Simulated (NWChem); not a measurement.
Isomers of C₅H₆, each optimised at B3LYP/6-31G* with NWChem, gas phase unless a solvent is named. Flexible species stand in one conformer each, which need not be the lowest. Pople sets run with spherical d functions.

A: C=C=CC=C
B: CC(C#C)=C
C: C=CC#CC
D: C1=CCC=C1

| quantity | A | B | C | D |
|---|---|---|---|---|
| orbital gap (eV), B3LYP/6-31G* | 5.62 | 5.92 | 5.72 | 5.49 |
| highest harmonic frequency (cm⁻¹), B3LYP/6-31G* | 3250 | 3496 | 3262 | 3246 |
| SMD solvation free energy in toluene, B3LYP/6-31G* (kcal/mol) | -3.4 | -3.1 | -4.2 | -4.7 |
